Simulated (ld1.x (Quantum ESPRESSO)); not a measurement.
# A TM potential for I, from input to tests

Do these settings give a usable potential? It is generated, then checked for transferability, scattering, ghosts and hardness.

Program: ld1.x (Quantum ESPRESSO) 7.5. Reference atom: PBE, scalar-relativistic, spherical and spin-unpolarised. All values are calculated.

### 1 Settings

Typed settings, in words:

```json
{
 "element": "iodine (I, Z = 53)",
 "type": "norm-conserving Troullier–Martins (Kleinman–Bylander form)",
 "frozen core": "[Kr] 4d10",
 "valence charge": "7",
 "reference configuration": "5s2 5p3 (charge +2)",
 "partial waves": "5s (bound): rc 1.50 bohr; 5p (bound): rc 2.00 bohr; 5d channel at 0.3 Ry: rc 1.55 bohr",
 "local potential": "all-electron potential smoothed inside 1.95 bohr (lloc = -1)",
 "core correction": "not asked for"
}
```

The outer shells as boxes (Hund's rule for the drawing; the calculation is spin-unpolarised):

```
[Kr] core
4d [↑↓][↑↓][↑↓][↑↓][↑↓]
5s [↑↓]
5p [↑ ][↑ ][↑ ]
```

### 2 The generation run

Input file I.in:

```
 &input
   title='I', zed=53., rel=1, dft='PBE', iswitch=3,
   config='[Kr] 4d10 5s2 5p3 5d-2',
   nld=3, rlderiv=2.20, eminld=-5.0, emaxld=5.0, deld=0.02
 /
 &inputp
   pseudotype=2, tm=.true., lloc=-1, rcloc=1.95,
   nlcc=.false.,
   file_pseudopw='I.UPF', file_wfcaegen='ae.wfc', file_wfcncgen='nc.wfc', file_beta='beta', file_chi='chi'
 /
3
5S  1  0   2.00   0.00  1.50  1.50  0.0
5P  2  1   3.00   0.00  2.00  2.00  0.0
5D  3  2  -2.00   0.30  1.55  1.55  0.0
 &test
   configts(1)='5s2 5p3'
 /
```

Started as:

```console
$ ld1.x < I.in > I.out
```

What the program wrote to I.out (without the banner and most projector matrices):

```text
     Program LD1 v.7.5
     --------------------------- All-electron run ----------------------------

     I
     scalar relativistic calculation

     atomic number is 53.00
     dft =PBE   lsd =0 sic =0 latt =0  beta=0.20 tr2=1.0E-14
     Exchange-correlation= PBE
                           (   1   4   3   4   0   0   0)
     mesh =1247 r(mesh) =  99.95380 a.u. xmin = -7.00 dx = 0.01250
     1 Ry =  13.60569312 eV, c = 137.03599908

     n l     nl                  e(Ry)          e(Ha)          e(eV)
     1 0     1S 1( 2.00)     -2425.8833     -1212.9417    -33005.8239
     2 0     2S 1( 2.00)      -376.0847      -188.0423     -5116.8928
     2 1     2P 1( 6.00)      -337.6962      -168.8481     -4594.5914
     3 0     3S 1( 2.00)       -77.1099       -38.5550     -1049.1343
     3 1     3P 1( 6.00)       -64.6713       -32.3356      -879.8978
     4 0     4S 1( 2.00)       -14.7730        -7.3865      -200.9965
     4 1     4P 1( 6.00)       -10.8744        -5.4372      -147.9537
     3 2     3D 1(10.00)       -46.0481       -23.0241      -626.5169
     4 2     4D 1(10.00)        -5.1880        -2.5940       -70.5861
     5 0     5S 1( 2.00)        -2.6462        -1.3231       -36.0033
     5 1     5P 1( 3.00)        -1.7993        -0.8996       -24.4807

     final scf error:  2.7E-15 reached in  20 iterations

     Etot =  -14230.523651 Ry,   -7115.261826 Ha, -193616.137782 eV

     Ekin =   14937.717311 Ry,    7468.858656 Ha,  203237.997696 eV
     Encl =  -34357.963221 Ry,  -17178.981610 Ha, -467463.903909 eV
     Eh   =    5550.491892 Ry,    2775.245946 Ha,   75518.289359 eV
     Exc  =    -360.769634 Ry,    -180.384817 Ha,   -4908.520928 eV

     normalization and overlap integrals

     s(1S/1S) =  1.000000  <r> =   0.0272  <r2> =    0.0010  r(max) =   0.0175
     s(2S/2S) =  1.000000  <r> =   0.1172  <r2> =    0.0162  r(max) =   0.0995
     s(2P/2P) =  1.000000  <r> =   0.1025  <r2> =    0.0128  r(max) =   0.0794
     s(3S/3S) =  1.000000  <r> =   0.3141  <r2> =    0.1127  r(max) =   0.2843
     s(3P/3P) =  1.000000  <r> =   0.3121  <r2> =    0.1130  r(max) =   0.2807
     s(4S/4S) =  1.000000  <r> =   0.7398  <r2> =    0.6182  r(max) =   0.6820
     s(4P/4P) =  1.000000  <r> =   0.7916  <r2> =    0.7138  r(max) =   0.7169
     s(3D/3D) =  1.000000  <r> =   0.2886  <r2> =    0.0986  r(max) =   0.2327
     s(4D/4D) =  1.000000  <r> =   0.9183  <r2> =    0.9863  r(max) =   0.7825
     s(5S/5S) =  1.000000  <r> =   1.8752  <r2> =    3.9510  r(max) =   1.6773
     s(5P/5P) =  1.000000  <r> =   2.2080  <r2> =    5.5081  r(max) =   1.9246

     ------------------------ End of All-electron run ------------------------

     --------------------- Generating NC pseudopotential ---------------------

      Generating local potential from pseudized AE potential:
      Matching radius rcloc =   1.9500

      Local pseudo, rcloc= 1.973 Estimated cut-off energy=     6.02 Ry

      Wfc   5S  rcut= 1.499  Using Troullier-Martins method

      Wfc   5P  rcut= 2.023  Using Troullier-Martins method

      Wfc   5D  rcut= 1.537  Using Troullier-Martins method

     ------------------- End of pseudopotential generation -------------------

     [... the all-electron block is printed once more ...]


     Computing logarithmic derivative in   2.19455
     Computing logarithmic derivative in   2.19455
     Computing the partial wave expansion
     R is outside the sphere for l=    0 j= 0.00
     R is outside the sphere for l=    1 j= 0.00
     R is outside the sphere for l=    2 j= 0.00

     ---------------------- Testing the pseudopotential ----------------------

     I
     scalar relativistic calculation

     atomic number is 53.00   valence charge is  7.00
     dft =PBE   lsd =0 sic =0 latt =0  beta=0.20 tr2=1.0E-14
     mesh =1247 r(mesh) =  99.95380 xmin = -7.00 dx = 0.01250

     n l     nl             e AE (Ry)        e PS (Ry)    De AE-PS (Ry)
     1 0     5S   1( 2.00)       -2.64620       -2.64620        0.00000
     2 1     5P   1( 3.00)       -1.79929       -1.79930        0.00000

     eps = 4.2E-15  iter =  4

     Etot =  -14230.523651 Ry,   -7115.261826 Ha, -193616.137782 eV
     Etotps =   -20.569711 Ry,     -10.284855 Ha,    -279.865173 eV

     Ekin =       5.180607 Ry,       2.590304 Ha,      70.485756 eV
     Encl =     -37.198565 Ry,     -18.599283 Ha,    -506.112261 eV
     Ehrt =      10.794411 Ry,       5.397205 Ha,     146.865442 eV
     Ecxc =      -3.144519 Ry,      -1.572260 Ha,     -42.783366 eV
     Epseu=       3.798355 Ry,       1.899178 Ha,      51.679257 eV

     ---------------------- End of pseudopotential test ----------------------
```

Wall time 1.1 s (1 thread of Neoverse-V2, shared host). (Generation and the later configuration tests together.)

All-electron and pseudo partial waves u(r) = r·R(r), from the program's wave files:

| r (bohr) | 5s AE | 5s PS |
| --- | --- | --- |
| 0.100 | -0.1559 | 0.0352 |
| 0.200 | 0.2598 | 0.0704 |
| 0.300 | 0.1875 | 0.1053 |
| 0.400 | -0.1404 | 0.1403 |
| 0.500 | -0.3828 | 0.1757 |
| 0.600 | -0.4426 | 0.2128 |
| 0.700 | -0.3506 | 0.2536 |
| 0.800 | -0.1702 | 0.3014 |
| 0.900 | 0.0427 | 0.3595 |
| 1.000 | 0.2511 | 0.4310 |
| 1.100 | 0.4347 | 0.5163 |
| 1.200 | 0.5842 | 0.6105 |
| 1.300 | 0.6979 | 0.7025 |
| 1.400 | 0.7777 | 0.7779 |
| 1.500 | 0.8279 | 0.8279 |
| 1.600 | 0.8527 | 0.8527 |
| 1.700 | 0.8569 | 0.8569 |
| 1.800 | 0.8447 | 0.8447 |
| 1.900 | 0.8200 | 0.8200 |
| 2.000 | 0.7858 | 0.7858 |
| 2.100 | 0.7451 | 0.7451 |
| 2.200 | 0.7001 | 0.7001 |
| 2.300 | 0.6527 | 0.6527 |
| 2.400 | 0.6045 | 0.6045 |
| 2.500 | 0.5564 | 0.5564 |
| 2.600 | 0.5096 | 0.5096 |

### 3 Transferability test

Input file I.test.in:

```
 &input
   title='I', zed=53., rel=1, dft='PBE', iswitch=2,
   config='[Kr] 4d10 5s2 5p3 5d-2'
 /
 &test
   file_pseudo='I.UPF', nconf=8,
   configts(1)='5s2 5p3',
   configts(2)='5s2 5p5',
   configts(3)='5s2 5p4',
   configts(4)='5s2 5p2',
   configts(5)='5s2 5p1',
   configts(6)='5s2 5p4.5',
   configts(7)='5s1 5p6',
   configts(8)='5s1 5p5'
 /
```

Started as:

```console
$ ld1.x < I.test.in > I.test.out
```

I.test.out, the pseudopotential blocks:

```text
     ---------------------- Testing the pseudopotential ----------------------

     I
     scalar relativistic calculation

     atomic number is 53.00   valence charge is  7.00
     dft =PBE   lsd =0 sic =0 latt =0  beta=0.20 tr2=1.0E-14
     mesh =1247 r(mesh) =  99.95380 xmin = -7.00 dx = 0.01250

     n l     nl             e AE (Ry)        e PS (Ry)    De AE-PS (Ry)
     1 0     5S   1( 2.00)       -2.64620       -2.64620        0.00000
     2 1     5P   1( 3.00)       -1.79929       -1.79930        0.00000

     eps = 9.1E-15  iter =  3

     Etot =  -14230.523651 Ry,   -7115.261826 Ha, -193616.137782 eV
     Etotps =   -20.569710 Ry,     -10.284855 Ha,    -279.865156 eV

     Ekin =       5.180609 Ry,       2.590305 Ha,      70.485776 eV
     Encl =     -37.198566 Ry,     -18.599283 Ha,    -506.112269 eV
     Ehrt =      10.794411 Ry,       5.397206 Ha,     146.865445 eV
     Ecxc =      -3.144519 Ry,      -1.572260 Ha,     -42.783367 eV
     Epseu=       3.798355 Ry,       1.899178 Ha,      51.679259 eV

     ---------------------- End of pseudopotential test ----------------------

     ---------------------- Testing the pseudopotential ----------------------

     I
     [...]
     n l     nl             e AE (Ry)        e PS (Ry)    De AE-PS (Ry)
     1 0     5S   1( 2.00)       -1.27940       -1.28075        0.00134
     2 1     5P   1( 5.00)       -0.52079       -0.52172        0.00093

     eps = 9.4E-15  iter = 24

     Etot =  -14232.800439 Ry,   -7116.400219 Ha, -193647.115053 eV
     Etotps =   -22.848375 Ry,     -11.424188 Ha,    -310.867980 eV
     dEtot_ae =      -2.276787 Ry
     dEtot_ps =      -2.278666 Ry,   Delta E=       0.001878 Ry

     [...]
     ---------------------- End of pseudopotential test ----------------------

     ---------------------- Testing the pseudopotential ----------------------

     I
     [...]
     n l     nl             e AE (Ry)        e PS (Ry)    De AE-PS (Ry)
     1 0     5S   1( 2.00)       -1.92933       -1.93020        0.00087
     2 1     5P   1( 4.00)       -1.12812       -1.12882        0.00070

     eps = 6.2E-15  iter = 21

     Etot =  -14231.982320 Ry,   -7115.991160 Ha, -193635.983973 eV
     Etotps =   -22.029182 Ry,     -11.014591 Ha,    -299.722290 eV
     dEtot_ae =      -1.458668 Ry
     dEtot_ps =      -1.459472 Ry,   Delta E=       0.000804 Ry

     [...]
     ---------------------- End of pseudopotential test ----------------------

     ---------------------- Testing the pseudopotential ----------------------

     I
     [...]
     n l     nl             e AE (Ry)        e PS (Ry)    De AE-PS (Ry)
     1 0     5S   1( 2.00)       -3.41498       -3.41333       -0.00166
     2 1     5P   1( 2.00)       -2.52054       -2.51878       -0.00176

     eps = 9.5E-15  iter = 17

     Etot =  -14228.368071 Ry,   -7114.184035 Ha, -193586.809613 eV
     Etotps =   -18.414269 Ry,      -9.207135 Ha,    -250.538895 eV
     dEtot_ae =       2.155581 Ry
     dEtot_ps =       2.155440 Ry,   Delta E=       0.000140 Ry

     [...]
     ---------------------- End of pseudopotential test ----------------------

     ---------------------- Testing the pseudopotential ----------------------

     I
     [...]
     n l     nl             e AE (Ry)        e PS (Ry)    De AE-PS (Ry)
     1 0     5S   1( 2.00)       -4.22587       -4.22015       -0.00572  !
     2 1     5P   1( 1.00)       -3.28265       -3.27604       -0.00662  !

     eps = 7.1E-15  iter = 23

     Etot =  -14225.470376 Ry,   -7112.735188 Ha, -193547.384469 eV
     Etotps =   -15.519520 Ry,      -7.759760 Ha,    -211.153820 eV
     dEtot_ae =       5.053275 Ry
     dEtot_ps =       5.050190 Ry,   Delta E=       0.003085 Ry

     [...]
     ---------------------- End of pseudopotential test ----------------------

     ---------------------- Testing the pseudopotential ----------------------

     I
     [...]
     n l     nl             e AE (Ry)        e PS (Ry)    De AE-PS (Ry)
     1 0     5S   1( 2.00)       -1.59469       -1.59585        0.00116
     2 1     5P   1( 4.50)       -0.81530       -0.81616        0.00086

     eps = 7.2E-15  iter = 21

     Etot =  -14232.467336 Ry,   -7116.233668 Ha, -193642.582957 eV
     Etotps =   -22.514728 Ry,     -11.257364 Ha,    -306.328485 eV
     dEtot_ae =      -1.943685 Ry
     dEtot_ps =      -1.945019 Ry,   Delta E=       0.001334 Ry

     [...]
     ---------------------- End of pseudopotential test ----------------------

     ---------------------- Testing the pseudopotential ----------------------

     I
     [...]
     n l     nl             e AE (Ry)        e PS (Ry)    De AE-PS (Ry)
     1 0     5S   1( 1.00)       -1.33222       -1.33246        0.00024
     2 1     5P   1( 6.00)       -0.55997       -0.56056        0.00059

     eps = 8.3E-15  iter = 28

     Etot =  -14232.034993 Ry,   -7116.017496 Ha, -193636.700626 eV
     Etotps =   -22.082850 Ry,     -11.041425 Ha,    -300.452480 eV
     dEtot_ae =      -1.511341 Ry
     dEtot_ps =      -1.513140 Ry,   Delta E=       0.001799 Ry

     [...]
     ---------------------- End of pseudopotential test ----------------------

     ---------------------- Testing the pseudopotential ----------------------

     I
     [...]
     n l     nl             e AE (Ry)        e PS (Ry)    De AE-PS (Ry)
     1 0     5S   1( 1.00)       -1.98438       -1.98363       -0.00074
     2 1     5P   1( 5.00)       -1.17158       -1.17181        0.00023

     eps = 4.6E-15  iter = 23

     Etot =  -14231.175313 Ry,   -7115.587657 Ha, -193625.004094 eV
     Etotps =   -21.222524 Ry,     -10.611262 Ha,    -288.747151 eV
     dEtot_ae =      -0.651662 Ry
     dEtot_ps =      -0.652815 Ry,   Delta E=       0.001153 Ry

     [...]
     ---------------------- End of pseudopotential test ----------------------
```

The tests as a table, with energies relative to 5s2 5p3.

| valence configuration | charge | ΔE all-electron (eV) | error AE − PS (meV) |
| --- | --- | --- | --- |
| 5s2 5p5 | 0 | -30.977 | +26 |
| 5s2 5p4 | +1 | -19.846 | +11 |
| 5s2 5p2 | +3 | 29.328 | +1.9 |
| 5s2 5p1 | +4 | 68.753 | +42 |
| 5s2 5p4.5 | +0.5 | -26.445 | +18 |
| 5s1 5p6 | 0 | -20.563 | +24 |
| 5s1 5p5 | +1 | -8.866 | +16 |

### 4 Logarithmic derivatives

Taken from the files of the generation run. The phase is arctan(r·u′/u) with u = r·R, unwrapped, with energies in Ry. A pole is an energy at which the radial function vanishes at the test radius. The pseudo phase is shifted by a multiple of π to meet the all-electron one at the reference energy. Levels narrower than the energy grid can be missing from the poles. The last column is the largest difference on the grid between −1 and +1 Ry.

| channel | radius (bohr) | reference (Ry) | poles AE | poles PS | window around the reference with phases within 0.05 rad (Ry) | largest difference near zero (rad) |
| --- | --- | --- | --- | --- | --- | --- |
| s | 2.19 | -2.65 | -0.69 | -1.01, 0.54 | below -0.8 | 3.063 |
| p | 2.19 | -1.80 | 1.03 | 0.70 | below 1.4 | 0.034 |
| d | 2.19 | 0.30 | 3.95 | 2.97 | -4.4 to 2.5 | 0.029 |

Phases (rad) along the scan:

| E (Ry) | s AE | s PS | p AE | p PS |
| --- | --- | --- | --- | --- |
| -5.00 | 1.186 | 1.182 | 1.265 | 1.261 |
| -4.48 | 1.092 | 1.086 | 1.224 | 1.219 |
| -3.96 | 0.905 | 0.895 | 1.163 | 1.157 |
| -3.44 | 0.423 | 0.409 | 1.063 | 1.057 |
| -2.92 | -0.580 | -0.583 | 0.875 | 0.868 |
| -2.40 | -1.159 | -1.160 | 0.443 | 0.438 |
| -1.88 | -1.379 | -1.385 | -0.406 | -0.406 |
| -1.36 | -1.488 | -1.506 | -1.022 | -1.024 |
| -0.84 | -1.555 | -1.604 | -1.283 | -1.291 |
| -0.32 | -1.604 | -1.975 | -1.413 | -1.425 |
| 0.20 | -1.643 | -4.641 | -1.491 | -1.510 |
| 0.72 | -1.680 | -4.735 | -1.545 | -1.573 |
| 1.24 | -1.716 | -4.782 | -1.587 | -1.629 |
| 1.76 | -1.756 | -4.819 | -1.622 | -1.690 |
| 2.28 | -1.805 | -4.855 | -1.655 | -1.780 |
| 2.80 | -1.868 | -4.895 | -1.687 | -1.988 |
| 3.32 | -1.963 | -4.942 | -1.722 | -3.125 |
| 3.84 | -2.122 | -5.007 | -1.763 | -4.350 |
| 4.36 | -2.438 | -5.103 | -1.815 | -4.565 |
| 4.88 | -3.086 | -5.269 | -1.888 | -4.651 |

### 5 Cutoff and ghost test in a Bessel basis

This step uses the generator's waves and projectors in a separate script. Basis: spherical Bessel functions vanishing at 20 bohr, q² up to the cutoff; potential fixed at the reference.

All-electron valence levels (Ry): 5s -2.6462, 5p -1.7993. The lowest levels of each channel (Ry) by cutoff; the last column sums, over occupied levels, occupation times the distance from the level at 400 Ry. A positive value at high cutoff is not a bound level.

| cutoff (Ry) | s #1 | p #1 | d #1 | f #1 | Σ f·Δε (mRy) |
| --- | --- | --- | --- | --- | --- |
| 8 | -2.5575 | -1.7721 | -1.4318 | -0.3336 | 260.2 |
| 18 | -2.6175 | -1.7977 | -1.8828 | -0.3376 | 63.5 |
| 35 | -2.6407 | -1.7993 | -1.9743 | -0.3378 | 12.4 |
| 40 | -2.6419 | -1.7995 | -2.1153 | -0.3378 | 9.6 |
| 50 | -2.6425 | -1.7995 | -2.6328 | -0.3378 | 8.0 |
| 80 | -2.6458 | -1.7996 | -6.1266 | -0.3378 | 1.3 |
| 100 | -2.6460 | -1.7996 | -9.7787 | -0.3378 | 0.9 |
| 120 | -2.6463 | -1.7996 | -12.8161 | -0.3378 | 0.3 |
| 400 | -2.6465 | -1.7996 | -15.7138 | -0.3378 | 0.0 |

The sum stays within 10 mRy from 40 Ry and within 1 mRy from 100 Ry. The sum leaves out empty levels, which can need more. Ghost test: ghost state, bound below the all-electron valence or empty levels of the same l: d at -213.8 eV.

### 6 What came out

| quantity | value |
| --- | --- |
| cutoffs for 10 and 1 mRy, occupied levels | 40 Ry and 100 Ry |
| bound ghosts | d at -213.80 eV |
| largest test error (AE − PS) | +42 meV, for 5s2 5p1 |
| largest phase difference near zero energy, channels read | 3.063 rad |

A bound ghost (d) makes it unfit for use: electrons can fall into a state that the atom doesn't have. The worst unpolarised test, 5s2 5p1, is off by 42 meV on 68.8 eV; by total energies transferability rates as fair. That test lies far up in energy; among those under 40 eV, nearer to bonding, the largest error is 26 meV. The potential is of middling hardness: the looser tolerance needs 40 Ry. The slowest occupied level is 5s: taken alone it needs 70 Ry to come within 1 mRy, against 21 Ry for 5p. Of the channels read, s scatters worst near zero energy, by up to 3.06 rad. A step near π is an extra or missing state, not a misfit of shape. The pseudo curves have a pole with no partner nearby in the atom's: s at 0.54 Ry. All of this concerns the isolated atom, not yet a solid.
